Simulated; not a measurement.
**RbZr2Ge4: a trial structure relaxed**

Where does this trial cell of RbZr2Ge4 go when cell and atoms are let free?

Method: DFT PBE+D3(BJ), scalar-relativistic, plane waves, PAW.

## (1) Starting point

It takes space group P-4m2 (No. 115, tetragonal). Conventional cell: a = 4.640 Å, b = 4.640 Å, c = 12.812 Å, α = 90.00°, β = 90.00°, γ = 90.00°. Rb (site symmetry -4m2) is surrounded by 8 Ge at 3.51 Å. Around Zr (site symmetry -4m2) lie 4 Ge at 3.01 Å and 4 Zr at 3.28 Å. Ge (site symmetry 2mm) is surrounded by 4 Zr at 3.01 Å. Ge (site symmetry 2mm) is surrounded by 1 Ge at 2.48 Å.

As a file:

```
Rb Zr Ge
1.0
     4.63993    0.00000    0.00000
     0.00000    4.63993    0.00000
     0.00000    0.00000   12.81177
Rb Zr Ge
1 2 4
Direct
  0.00000 0.00000 0.50000
  0.00000 0.00000 0.00000
  0.50000 0.50000 0.00000
  0.50000 0.00000 0.15028
  0.00000 0.50000 0.84972
  0.50000 0.50000 0.40317
  0.50000 0.50000 0.59683
```

The cell is invented: two kinds of sheet stacked in turn (P-4m2, No. 115). Its size is a rough estimate.

## (2) The guess as it stands, on a coarse mesh

Input file input.yaml:

```yaml
crystal:
  lattice:
    - [4.6399328, 0.0, 0.0]
    - [0.0, 4.6399328, 0.0]
    - [0.0, 0.0, 12.81176708]
  atoms:
    - { symbol: Rb, position: [0.0, 0.0, 0.5] }
    - { symbol: Zr, position: [0.0, 0.0, 0.0] }
    - { symbol: Zr, position: [0.5, 0.5, 0.0] }
    - { symbol: Ge, position: [0.5, 0.0, 0.15027737] }
    - { symbol: Ge, position: [0.0, 0.5, 0.84972263] }
    - { symbol: Ge, position: [0.5, 0.5, 0.40316988] }
    - { symbol: Ge, position: [0.5, 0.5, 0.59683012] }
basis:
  ecutwfc: 420
kpoints:
  mp_grid: { grid: [4, 4, 2] }
hamiltonian:
  xc: pbe
  dispersion: d3bj
scf:
  occupations: { method: gaussian, width: 0.1 }
  lower_state_search: "off"
output:
  forces: true
  stress: true
  eigenvalues: true
```

On the command line:

```
$ dft run input.yaml --threads 1 --pin off --max-ram 2560MiB --backend cpu --events-out ev --progress --plain --runs-dir out
```

Output, cut to the lines that bear on the results:

```text
[...]
SCF converged after 8 iterations
Free energy (F): -28811.668784 eV
[...]
E sigma→0 (E₀):  -28811.646717 eV
Entropy (-TS):   -0.044133 eV (-6.305 meV/atom)
Fermi energy:    4.206501 eV
[...]
--- Forces (eV/Å), atoms counted from 1 ---
  atom   1  Rb     0.00000000     0.00000000     0.00000000
  atom   2  Zr    -0.00000000     0.00000000     0.00000000
  atom   3  Zr    -0.00000000     0.00000000     0.00000000
  atom   4  Ge    -0.00000000     0.00000000    -1.37526979
  atom   5  Ge    -0.00000000     0.00000000     1.37526979
  atom   6  Ge    -0.00000000     0.00000000     0.71619996
  atom   7  Ge    -0.00000000     0.00000000    -0.71619996
[...]
--- Stress (GPa, compression-positive) ---
       -3.085604       0.000000      -0.000000
        0.000000      -3.085604       0.000000
       -0.000000       0.000000      -7.685088
  P = ⅓ Tr σ = -4.6188 GPa (-46.188 kbar)
--- Band table (eV; the first three rows and the last of 12) ---
[...]
```

Run time: 20 s. Hardware: 1 thread of Intel Xeon at 2.50GHz (Skylake/Cascade Lake), shared host; peak memory 0.52 GiB.

The probe gives pressure -4.6 GPa, largest force 1.38 eV/Å, gap on this mesh none (metal). A guess like this is first relaxed loosely on the coarse mesh.

(Part 1 of 4 ends here.)
